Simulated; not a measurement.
# Na4Pd: what a guessed cell relaxes into

The task: take a trial cell of Na4Pd to zero force and stress.

Program: an electronic-structure code. Level of theory: DFT PBE, scalar-relativistic, plane waves, PAW. These are calculated values, not measurements.

1 further run of the same task is left out (set aside as unsound or not needed).

## 1. The structure to begin with

The structure is cubic, space group Pm-3m (No. 221). Conventional cell: a = 4.722 Å, b = 4.722 Å, c = 4.722 Å, α = 90.00°, β = 90.00°, γ = 90.00°. Na (site symmetry 4/mmm) is surrounded by 2 Pd at 2.36 Å. Na (site symmetry m-3m) has 12 Na at 3.34 Å as nearest neighbours. Pd (site symmetry m-3m) is surrounded by 6 Na at 2.36 Å.

As a file:

```cif
data_structure
_symmetry_space_group_name_H-M 'Pm-3m'
_symmetry_Int_Tables_number 221
_cell_length_a 4.7222
_cell_length_b 4.7222
_cell_length_c 4.7222
_cell_angle_alpha 90.000
_cell_angle_beta 90.000
_cell_angle_gamma 90.000
_cell_volume 105.30
loop_
_atom_site_label
_atom_site_type_symbol
_atom_site_symmetry_multiplicity
_atom_site_Wyckoff_symbol
_atom_site_fract_x
_atom_site_fract_y
_atom_site_fract_z
_atom_site_occupancy
Na1 Na 3 d 0.50000 0.00000 0.00000 1
Na2 Na 1 b 0.50000 0.50000 0.50000 1
Pd1 Pd 1 a 0.00000 0.00000 0.00000 1
```

The cell is invented: random cell by space group and Wyckoff sites (Pm-3m, No. 221). Lengths come from tabulated atomic sizes and are only a guess.

## 2. A first look at the guess

The input, input.yaml:

```yaml
crystal:
  lattice:
    - [4.7221697, 0.0, 0.0]
    - [0.0, 4.7221697, 0.0]
    - [0.0, 0.0, 4.7221697]
  atoms:
    - { symbol: Na, position: [0.5, 0.0, 0.0] }
    - { symbol: Na, position: [0.0, 0.5, 0.0] }
    - { symbol: Na, position: [0.0, 0.0, 0.5] }
    - { symbol: Na, position: [0.5, 0.5, 0.5] }
    - { symbol: Pd, position: [0.0, 0.0, 0.0] }
basis:
  ecutwfc: 420
kpoints:
  mp_grid: { grid: [4, 4, 4] }
hamiltonian:
  xc: pbe
scf:
  occupations: { method: gaussian, width: 0.1 }
  lower_state_search: "off"
output:
  forces: true
  stress: true
  eigenvalues: true
```

On the command line:

```console
$ dft run input.yaml --threads 1 --pin off --max-ram 2048MiB --backend cpu --events-out ev --progress --plain --runs-dir out
```

Log, cut to the lines that bear on the results:

```text
[...]
SCF converged after 7 iterations
Free energy (F): -12915.868823 eV
[...]
E sigma→0 (E₀):  -12915.864804 eV
Entropy (-TS):   -0.008038 eV (-1.608 meV/atom)
Fermi energy:    6.438505 eV
[...]
--- Forces (eV/Å), atoms counted from 1 ---
  atom   1  Na    -0.00000000    -0.00000000    -0.00000000
  atom   2  Na     0.00000000     0.00000000    -0.00000000
  atom   3  Na     0.00000000     0.00000000    -0.00000000
  atom   4  Na     0.00000000    -0.00000000    -0.00000000
  atom   5  Pd    -0.00000000     0.00000000     0.00000000
[...]
--- Stress (GPa, compression-positive) ---
       16.749545      -0.000000       0.000000
        0.000000      16.749545      -0.000000
        0.000000      -0.000000      16.749545
  P = ⅓ Tr σ = 16.7495 GPa (167.495 kbar)
--- Band table (eV; the first three rows and the last of 10) ---
[...]
```

Wall time 1.4 s (1 thread of Arm Neoverse V2, shared host); peak memory 0.31 GiB.

Read-out: pressure 16.7 GPa, largest force 0.00 eV/Å, gap on this mesh none (metal). A cheap, loose relaxation comes first.

## 3. Coarse relaxation

input.yaml: that of step 2 with these lines changed.

```diff
@@ -24 +24,6 @@
   eigenvalues: true
+relax:
+  adjacent_minimum: "off"
+  f_tol: 0.04
+  max_steps: 70
+  cell: { stress_tol: 0.4 }
```

On the command line:

```console
$ dft run input.yaml --threads 1 --pin off --max-ram 2048MiB --backend cpu --events-out ev --progress --plain --runs-dir out
```

Log:

```text
Warning: RAYON_NUM_THREADS=1 ignored (pool sized by the plan → 1); use --threads N
Engine: dft, aarch64-unknown-linux-gnu
Pseudopotentials: kind: paw
Pseudopotential: Na, paw, valence charge 9, recommended cutoff 420 eV (normal), Na.paw
Pseudopotential: Pd, paw, valence charge 18, recommended cutoff 420 eV (normal), Pd.paw
Functional definition: PBE
  parameter kappa = 0.804
  parameter beta = 0.06672455060314922
  exchange = pbe_x(kappa = kappa, mu = beta*pi^2/3)
  correlation = pbe_c(beta = beta)
Crystal: 5 atoms, lattice volume = 105.299 Å³
Basis set: ecut = 420 eV, 2103 PW (Γ), exchange–correlation on 64×64×64 points (8 copies of the dense FFT grid, shifted against one another)
Bands: 33, of which v1, the nominal top of the filled ones, is band 27 counted from 1 (26 counted from 0)
Symmetry: 48 space group operations
Space group: Pm-3m (ITA 221), of the structure as read, at distance tolerance 4.7e-5 Å
k-points: 10 of 64
Non-local potential: Na, projectors of the file, l = 0: 3, l = 1: 2, l = 2: 1
Non-local potential: Pd, projectors of the file, l = 0: 2, l = 1: 2, l = 2: 2, l = 3: 1
PAW form: soft (Blöchl's): semilocal exchange-correlation on the pseudo side does not see the compensation charge
PAW one-centre angular grid: Na, 110 points (default); XC on 64 Gauss nodes
PAW one-centre angular grid: Pd, 590 points (default); XC on 64 Gauss nodes
Initial density: superposition of atomic densities (neutral atoms: chi_scale 0, normalization atom), corrected by the library's trained network
Initial wavefunctions: pseudopotential atomic-orbital guess
Functional: x = pbe(κ = 0.804, μ = 0.2195149727645171), c = pbe(β = 0.06672455060314922)
SCF iter   1: F=—  HF=-12915.878011 eV  |F-HF|=—  |Δ(HF+E_count)|=         —  Δρ=4.41e-3  dr2=4.15e-2  ethr=1.77e-3  ⟨swp⟩=6.1  Hψ=1280  notcnv=0
preconditioner: auto → Resta (q_TF=auto, 2.441 Å⁻¹)  ε∞=6.7  [insulator: Δε(μ)=0.203 eV  Ē_g=5.691 eV  σ=0.100 eV  W_gap=0.84  n_scr=26 (ndim 8)  ℏωp=13.5 eV  f_vac=0.000  D(μ)=1.73/eV (n_scr^D=6)  ε∞_Penn≈6.7]
SCF iter   2: F=—  HF=-12915.871049 eV  |F-HF|=—  |Δ(HF+E_count)|=   6.96e-3  Δρ=2.10e-3  dr2=8.11e-3  ethr=7.69e-5  ⟨swp⟩=2.0  Hψ=467  notcnv=0
SCF iter   3: F=—  HF=-12915.869145 eV  |F-HF|=—  |Δ(HF+E_count)|=   1.90e-3  Δρ=1.15e-3  dr2=3.47e-3  ethr=1.50e-5  ⟨swp⟩=2.0  Hψ=381  notcnv=0
SCF iter   4: F=—  HF=-12915.868046 eV  |F-HF|=—  |Δ(HF+E_count)|=   1.10e-3  Δρ=3.54e-4  dr2=2.86e-4  ethr=6.43e-6  ⟨swp⟩=2.0  Hψ=371  notcnv=0
SCF iter   5: F=—  HF=-12915.867941 eV  |F-HF|=—  |Δ(HF+E_count)|=   1.05e-4  Δρ=1.30e-4  dr2=2.24e-5  ethr=5.30e-7  ⟨swp⟩=2.3  Hψ=451  notcnv=0
SCF iter   6: F=—  HF=-12915.868823 eV  |F-HF|=—  |Δ(HF+E_count)|=   8.82e-4  Δρ=2.95e-5  dr2=7.93e-7  ethr=4.14e-8  ⟨swp⟩=2.0  Hψ=475  notcnv=0
SCF iter   7: F=-12915.868823 eV  HF=-12915.868823 eV  |F-HF|=5.48e-9  |Δ(HF+E_count)|=   2.96e-7  Δρ=7.26e-6  dr2=3.33e-8  ethr=1.85e-10  ⟨swp⟩=7.5  Hψ=1383  notcnv=0
SCF 1 converged in 7 iterations: F = -12915.868823 eV  dr2 = 3.33e-8
relax step   1: F+E_penalty+E_count = -12915.86882307 eV  Δ(F+E_penalty+E_count) = +0.000e0 eV  max|allowed force component| = 5.089e-29 eV/Å  Δτ_max = 0.0000 Å  P = +16.750 GPa  Ω = 105.299 Å³  (7 SCF iters, dr2 threshold 1.00e-7 eV, accepted)
Crystal: 5 atoms, lattice volume = 121.462 Å³
Basis set: ecut = 420 eV, 2373 PW (Γ), exchange–correlation on 64×64×64 points (8 copies of the dense FFT grid, shifted against one another)
Initial density: handed on by an earlier stage of this run
Initial wavefunctions: those handed on with the density
iter 1 solved again at ethr=6.54e-4 eV; its pass at ethr=3.10e-3 eV (dr2=3.53e-1 eV) is discarded
SCF iter   1: F=—  HF=-12917.204642 eV  |F-HF|=—  |Δ(HF+E_count)|=         —  Δρ=1.16e-2  dr2=3.69e-1  ethr=6.54e-4  ⟨swp⟩=1.0  Hψ=1562  notcnv=0
preconditioner: auto → Resta (q_TF=auto, 2.384 Å⁻¹)  ε∞=6.1  [insulator: Δε(μ)=0.209 eV  Ē_g=5.602 eV  σ=0.100 eV  W_gap=0.80  n_scr=26 (ndim 8)  ℏωp=12.6 eV  f_vac=0.000  D(μ)=1.38/eV (n_scr^D=6)  ε∞_Penn≈6.1]
SCF iter   2: F=—  HF=-12917.129793 eV  |F-HF|=—  |Δ(HF+E_count)|=   7.48e-2  Δρ=6.55e-3  dr2=3.08e-2  ethr=6.54e-4  ⟨swp⟩=2.0  Hψ=455  notcnv=0
SCF iter   3: F=—  HF=-12917.122462 eV  |F-HF|=—  |Δ(HF+E_count)|=   7.33e-3  Δρ=2.38e-3  dr2=1.07e-2  ethr=5.70e-5  ⟨swp⟩=2.0  Hψ=602  notcnv=0
SCF iter   4: F=—  HF=-12917.119637 eV  |F-HF|=—  |Δ(HF+E_count)|=   2.83e-3  Δρ=8.54e-4  dr2=9.19e-4  ethr=1.97e-5  ⟨swp⟩=1.9  Hψ=364  notcnv=0
SCF iter   5: F=—  HF=-12917.119365 eV  |F-HF|=—  |Δ(HF+E_count)|=   2.72e-4  Δρ=1.66e-4  dr2=3.37e-5  ethr=1.70e-6  ⟨swp⟩=2.0  Hψ=516  notcnv=0
SCF iter   6: F=—  HF=-12917.120530 eV  |F-HF|=—  |Δ(HF+E_count)|=   1.16e-3  Δρ=2.78e-5  dr2=1.95e-6  ethr=6.24e-8  ⟨swp⟩=2.0  Hψ=586  notcnv=0
SCF iter   7: F=-12917.120530 eV  HF=-12917.120530 eV  |F-HF|=1.19e-7  |Δ(HF+E_count)|=   1.17e-7  Δρ=9.96e-6  dr2=1.68e-7  ethr=9.26e-10  ⟨swp⟩=7.9  Hψ=1290  notcnv=0
SCF 2 converged in 7 iterations: F = -12917.120530 eV  dr2 = 1.68e-7
relax step   2: F+E_penalty+E_count = -12917.12052960 eV  Δ(F+E_penalty+E_count) = -1.252e0 eV  max|allowed force component| = 6.202e-30 eV/Å  Δτ_max = 0.0000 Å  P = +8.851 GPa  Ω = 121.462 Å³  energy of the carried Pulay correction = -1.518e-3 eV  (7 SCF iters, dr2 threshold 5.00e-7 eV, accepted)
Crystal: 5 atoms, lattice volume = 139.200 Å³
Basis set: ecut = 420 eV, 2721 PW (Γ), exchange–correlation on 64×64×64 points (8 copies of the dense FFT grid, shifted against one another)
iter 1 solved again at ethr=8.04e-4 eV; its pass at ethr=3.10e-3 eV (dr2=4.34e-1 eV) is discarded
SCF iter   1: F=—  HF=-12917.892131 eV  |F-HF|=—  |Δ(HF+E_count)|=         —  Δρ=1.20e-2  dr2=4.52e-1  ethr=8.04e-4  ⟨swp⟩=1.0  Hψ=1544  notcnv=0
preconditioner: auto → Resta (q_TF=auto, 2.330 Å⁻¹)  ε∞=6.3  [insulator: Δε(μ)=0.105 eV  Ē_g=5.138 eV  σ=0.100 eV  W_gap=0.51  n_scr=26 (ndim 8)  ℏωp=11.8 eV  f_vac=0.000  D(μ)=2.71/eV (n_scr^D=18)  ε∞_Penn≈6.3]
SCF iter   2: F=—  HF=-12917.804938 eV  |F-HF|=—  |Δ(HF+E_count)|=   8.72e-2  Δρ=6.99e-3  dr2=3.90e-2  ethr=8.04e-4  ⟨swp⟩=2.0  Hψ=456  notcnv=0
SCF iter   3: F=—  HF=-12917.796164 eV  |F-HF|=—  |Δ(HF+E_count)|=   8.77e-3  Δρ=2.40e-3  dr2=1.17e-2  ethr=7.22e-5  ⟨swp⟩=2.3  Hψ=574  notcnv=0
SCF iter   4: F=—  HF=-12917.792944 eV  |F-HF|=—  |Δ(HF+E_count)|=   3.22e-3  Δρ=8.71e-4  dr2=8.71e-4  ethr=2.17e-5  ⟨swp⟩=2.0  Hψ=373  notcnv=0
SCF iter   5: F=—  HF=-12917.792670 eV  |F-HF|=—  |Δ(HF+E_count)|=   2.74e-4  Δρ=2.04e-4  dr2=4.25e-5  ethr=1.61e-6  ⟨swp⟩=2.0  Hψ=551  notcnv=0
SCF iter   6: F=—  HF=-12917.793724 eV  |F-HF|=—  |Δ(HF+E_count)|=   1.05e-3  Δρ=4.15e-5  dr2=4.80e-6  ethr=7.88e-8  ⟨swp⟩=2.0  Hψ=586  notcnv=0
SCF iter   7: F=—  HF=-12917.793724 eV  |F-HF|=—  |Δ(HF+E_count)|=   2.31e-7  Δρ=3.16e-5  dr2=2.28e-6  ethr=8.89e-9  ⟨swp⟩=2.0  Hψ=386  notcnv=0
SCF iter   8: F=-12917.793724 eV  HF=-12917.793724 eV  |F-HF|=2.85e-7  |Δ(HF+E_count)|=   3.08e-7  Δρ=1.23e-5  dr2=3.25e-7  ethr=9.26e-10  ⟨swp⟩=6.3  Hψ=1169  notcnv=0
SCF 3 converged in 8 iterations: F = -12917.793724 eV  dr2 = 3.25e-7
relax step   3: F+E_penalty+E_count = -12917.79372376 eV  Δ(F+E_penalty+E_count) = -6.732e-1 eV  max|allowed force component| = 2.174e-29 eV/Å  Δτ_max = 0.0000 Å  P = +3.724 GPa  Ω = 139.200 Å³  energy of the carried Pulay correction = -2.954e-3 eV  (8 SCF iters, dr2 threshold 5.00e-7 eV, accepted)
[... 15 lines left out ...]
relax step   4: F+E_penalty+E_count = -12917.99179953 eV  Δ(F+E_penalty+E_count) = -1.981e-1 eV  max|allowed force component| = 1.012e-29 eV/Å  Δτ_max = 0.0000 Å  P = +0.250 GPa  Ω = 155.661 Å³  energy of the carried Pulay correction = -4.117e-3 eV  (9 SCF iters, dr2 threshold 5.00e-7 eV, accepted)
[... 14 lines left out ...]
relax step   5: F+E_penalty+E_count = -12918.09604946 eV  Δ(F+E_penalty+E_count) = -1.042e-1 eV  max|allowed force component| = 1.515e-29 eV/Å  Δτ_max = 0.0000 Å  P = +1.590 GPa  Ω = 155.661 Å³  stress off target by 1.59e0 GPa  SCF on the basis re-selected at this cell (its energy is not comparable with the rows above)  (9 SCF iters)
[... 15 lines left out ...]
relax step   6: F+E_penalty+E_count = -12918.15629516 eV  Δ(F+E_penalty+E_count) = -6.025e-2 eV  max|allowed force component| = 1.120e-29 eV/Å  Δτ_max = 0.0000 Å  P = +0.716 GPa  Ω = 164.282 Å³  energy of the carried Pulay correction = -7.410e-4 eV  (8 SCF iters, dr2 threshold 5.00e-7 eV, accepted)
[... 12 lines left out ...]
relax step   7: F+E_penalty+E_count = -12918.17410169 eV  Δ(F+E_penalty+E_count) = -1.781e-2 eV  max|allowed force component| = 7.435e-30 eV/Å  Δτ_max = 0.0000 Å  P = +0.078 GPa  Ω = 172.080 Å³  energy of the carried Pulay correction = -1.701e-3 eV  (7 SCF iters, dr2 threshold 5.00e-7 eV, accepted)
Basis set: ecut = 420 eV, 3407 PW (Γ), exchange–correlation on 80×80×80 points (8 copies of the dense FFT grid, shifted against one another)
iter 1 solved again at ethr=3.13e-8 eV; its pass at ethr=3.10e-3 eV (dr2=1.69e-5 eV) is discarded
SCF iter   1: F=—  HF=-12918.161946 eV  |F-HF|=—  |Δ(HF+E_count)|=         —  Δρ=5.34e-4  dr2=2.74e-5  ethr=3.13e-8  ⟨swp⟩=3.0  Hψ=2111  notcnv=0
preconditioner: auto → Resta (q_TF=auto, 2.249 Å⁻¹)  ε∞=7.7  [insulator: Δε(μ)=0.144 eV  Ē_g=4.097 eV  σ=0.100 eV  W_gap=0.54  n_scr=26 (ndim 8)  ℏωp=10.6 eV  f_vac=0.000  D(μ)=3.51/eV (n_scr^D=18)  ε∞_Penn≈7.7]
SCF iter   2: F=—  HF=-12918.172011 eV  |F-HF|=—  |Δ(HF+E_count)|=   1.01e-2  Δρ=2.74e-4  dr2=1.01e-5  ethr=3.13e-8  ⟨swp⟩=2.0  Hψ=522  notcnv=0
SCF iter   3: F=—  HF=-12918.173989 eV  |F-HF|=—  |Δ(HF+E_count)|=   1.98e-3  Δρ=1.38e-4  dr2=1.66e-6  ethr=1.86e-8  ⟨swp⟩=2.0  Hψ=522  notcnv=0
SCF iter   4: F=—  HF=-12918.174489 eV  |F-HF|=—  |Δ(HF+E_count)|=   5.00e-4  Δρ=5.96e-5  dr2=6.20e-7  ethr=3.08e-9  ⟨swp⟩=2.0  Hψ=522  notcnv=0
SCF iter   5: F=—  HF=-12918.174575 eV  |F-HF|=—  |Δ(HF+E_count)|=   8.58e-5  Δρ=2.95e-5  dr2=2.70e-7  ethr=1.15e-9  ⟨swp⟩=2.0  Hψ=516  notcnv=0
SCF iter   6: F=—  HF=-12918.174600 eV  |F-HF|=—  |Δ(HF+E_count)|=   2.52e-5  Δρ=7.80e-6  dr2=7.41e-8  ethr=5.00e-10  ⟨swp⟩=2.0  Hψ=519  notcnv=0
SCF iter   7: F=—  HF=-12918.174602 eV  |F-HF|=—  |Δ(HF+E_count)|=   1.63e-6  Δρ=1.66e-6  dr2=1.30e-8  ethr=1.37e-10  ⟨swp⟩=2.0  Hψ=384  notcnv=0
SCF iter   8: F=-12918.174602 eV  HF=-12918.174602 eV  |F-HF|=7.64e-11  |Δ(HF+E_count)|=   2.39e-8  Δρ=1.57e-7  dr2=1.12e-10  ethr=5.93e-12  ⟨swp⟩=2.5  Hψ=1040  notcnv=0
SCF 8 converged in 8 iterations: F = -12918.174602 eV  dr2 = 1.12e-10
relax step   8: F+E_penalty+E_count = -12918.17460193 eV  Δ(F+E_penalty+E_count) = -5.002e-4 eV  max|allowed force component| = 2.227e-29 eV/Å  Δτ_max = 0.0000 Å  P = +0.066 GPa  Ω = 172.080 Å³  stress off target by 6.57e-2 GPa  SCF on the basis re-selected at this cell (its energy is not comparable with the rows above)  (8 SCF iters)
basis re-selected at this cell: Δ(F+E_penalty+E_count) = -5.002e-4 eV, ΔP = -0.012 GPa vs the last step (what re-selecting the basis moved, of the pressure what is left beyond the Pulay correction that the steps carried, after the strain that the cell walked since its last selection, with what the two solves' SCF thresholds leave and, on support functions, any second-order correction that the steps lacked; it is no measure of the basis error at this ecutwfc). The dense FFT grid was sized anew with the basis: this SCF ran on 40×40×40 points, the steps before it on 36×36×36, so part of this shift can come from that change (see relax.cell in the input reference). This SCF's stress stands 6.57e-2 GPa from its target on what of the cell is left free (relax.cell.stress_tol is 4.00e-1 GPa) and its largest allowed force component is 2.23e-29 eV/Å (relax.f_tol is 4.00e-2 eV/Å): within both
SCF converged after 8 iterations
Free energy (F): -12918.174602 eV
Harris-Foulkes:  -12918.174602 eV  (|F-HF|=7.64e-11)
Internal energy: -12918.157033 eV  (E = F + TS)
E sigma→0 (E₀):  -12918.165818 eV
Entropy (-TS):   -0.017569 eV (-3.514 meV/atom)
Fermi energy:    2.709524 eV
--- Per-component energies (eV) ---
  E_band       = -1342.926126
  E_kinetic    = 1000.878173
  E_local      = -9680.416129  (includes V_loc(G=0)·N_el)
  E_nonlocal   = 678.952972
  E_hartree    = 3779.962352
  E_xc         = -322.522536
  E_vxc        = -409.037221  (∫ρ·V_xc dr)
  E_paw        = -4805.168452  (= ΣΔE_a)
  E_vpaw       = -493.229276  (= ΣTr[D̂ρ^β])
  E_aug_tail   = 0.000105  (compensation charges beyond the density's cutoff)
  E_ewald      = -3569.843519
  E_smearing   = -0.017569  (= −TS)
  E_closure    = 0.000000  (closes the sum)
  Σ components = -12918.174602   (vs F -12918.174602, Δ=0.00e0)
--- Forces (eV/Å), atoms counted from 1 ---
  atom   1  Na    -0.00000000     0.00000000     0.00000000
  atom   2  Na     0.00000000    -0.00000000    -0.00000000
  atom   3  Na     0.00000000    -0.00000000     0.00000000
  atom   4  Na    -0.00000000    -0.00000000     0.00000000
  atom   5  Pd     0.00000000     0.00000000     0.00000000
  max |Σ_I F_I| component: 3.59e-29 eV/Å
--- Stress (GPa, compression-positive) ---
        0.065655       0.000000      -0.000000
        0.000000       0.065655      -0.000000
        0.000000      -0.000000       0.065655
  P = ⅓ Tr σ = 0.0657 GPa (0.657 kbar)
--- Band table (eV; the first three rows and the last of 10) ---
  k-point 0: bands = ["-80.3678", "-50.6569", "-49.5754", "-49.5745", "-49.5745", "-46.1517", "-46.1517", "-46.1517", "-22.5734", "-22.5734", "-22.5734", "-21.5176", "-21.5176", "-21.5176", "-21.5143", "-21.5143", "-21.5143", "-21.4689", "-21.4689", "-21.4689", "-0.5232", "0.9213", "0.9213", "1.1156", "1.1156", "1.1156", "3.9812", "4.2713", "4.2713", "4.2713", "5.5308", "5.5308", "8.6954"]
  k-point 1: bands = ["-80.3678", "-50.6569", "-49.5754", "-49.5748", "-49.5745", "-46.1517", "-46.1517", "-46.1514", "-22.5734", "-22.5734", "-22.5734", "-21.5171", "-21.5170", "-21.5170", "-21.5147", "-21.5147", "-21.5144", "-21.4713", "-21.4692", "-21.4692", "-0.2247", "0.9321", "0.9653", "1.0945", "1.0945", "1.1187", "2.4171", "4.5778", "4.5778", "4.7514", "5.7096", "7.1798", "7.1824"]
  k-point 2: bands = ["-80.3678", "-50.6569", "-49.5752", "-49.5751", "-49.5745", "-46.1517", "-46.1517", "-46.1512", "-22.5735", "-22.5733", "-22.5733", "-21.5167", "-21.5160", "-21.5160", "-21.5155", "-21.5155", "-21.5145", "-21.4737", "-21.4694", "-21.4694", "0.3411", "0.9429", "1.0744", "1.0744", "1.1219", "1.1409", "1.1598", "5.1556", "5.1556", "5.2126", "5.9721", "6.0748", "6.0748"]
  k-point 9: bands = ["-80.3678", "-50.6569", "-49.5752", "-49.5752", "-49.5752", "-46.1512", "-46.1512", "-46.1512", "-22.5735", "-22.5735", "-22.5735", "-21.5218", "-21.5218", "-21.5218", "-21.5094", "-21.5094", "-21.5094", "-21.4865", "-21.4673", "-21.4673", "0.9821", "0.9821", "0.9821", "1.1295", "1.1295", "1.8970", "3.4398", "3.4398", "3.4398", "3.6875", "3.9821", "3.9821", "3.9821"]
--- Relaxed structure (6 steps of the walk, 6 accepted, 2 SCFs on fresh bases) ---
  F+E_penalty+E_count = -12918.17460193 eV   max|allowed force component| = 2.227e-29 eV/Å   (the final SCF, on the basis selected at the relaxed cell)
  cell:  # Å, volume = 172.0804 Å³
    - [5.562163639615029, -2.2308688522485483e-33, 1.0271626370065257e-33]
    - [-1.3962992096807463e-33, 5.562163639615029, 2.5679065925163143e-34]
    - [-7.703719777548943e-34, 2.5679065925163143e-34, 5.562163639615029]
  atoms:
    - { symbol: Na, position: [0.5, 1.1258318643538382e-36, 6.372633194724033e-38] }
    - { symbol: Na, position: [-4.036001021489174e-37, 0.5, 6.372633194724568e-38] }
    - { symbol: Na, position: [-1.4657056345741819e-36, 6.372633192881162e-38, 0.5] }
    - { symbol: Na, position: [0.5, 0.5, 0.5] }
    - { symbol: Pd, position: [-1.8905478475547776e-36, -4.6732643433249164e-37, 6.372633191633423e-38] }
```

Run time: 17 s. Hardware: 1 thread of Arm Neoverse V2, shared host; peak memory 0.39 GiB.

Step by step:

| step | E - E(step 1) (eV/cell) | largest force component (eV/Å) | pressure (GPa) | volume (Å³) |
| --- | --- | --- | --- | --- |
| 1 | 0.0000 | 0.0000 | 16.75 | 105.30 |
| 2 | -1.2517 | 0.0000 | 8.85 | 121.46 |
| 3 | -1.9249 | 0.0000 | 3.72 | 139.20 |
| 4 | -2.1230 | 0.0000 | 0.25 | 155.66 |
| 5 | -2.2272 | 0.0000 | 1.59 | 155.66 |
| 6 | -2.2875 | 0.0000 | 0.72 | 164.28 |
| 7 | -2.3053 | 0.0000 | 0.08 | 172.08 |
| 8 | -2.3058 | 0.0000 | 0.07 | 172.08 |

Step 1 is the start. Steps 5, 8 each repeat the geometry before them on a plane-wave basis chosen anew, so the energy can jump there without any move.

|  | before | after | change |
| --- | --- | --- | --- |
| a (Å) | 4.722 | 5.562 | +17.8 % |
| b (Å) | 4.722 | 5.562 | +17.8 % |
| c (Å) | 4.722 | 5.562 | +17.8 % |
| volume (Å³/atom) | 21.06 | 34.42 | +63.4 % |
| shortest distance (Å) | 2.361 | 2.781 | +17.8 % |
| space group (0.01 Å) | Pm-3m | Pm-3m | same |

Forces and stress were held to the start's 48 operations: a distortion of lower symmetry was not tested.

(Part 1 of 2 ends here.)
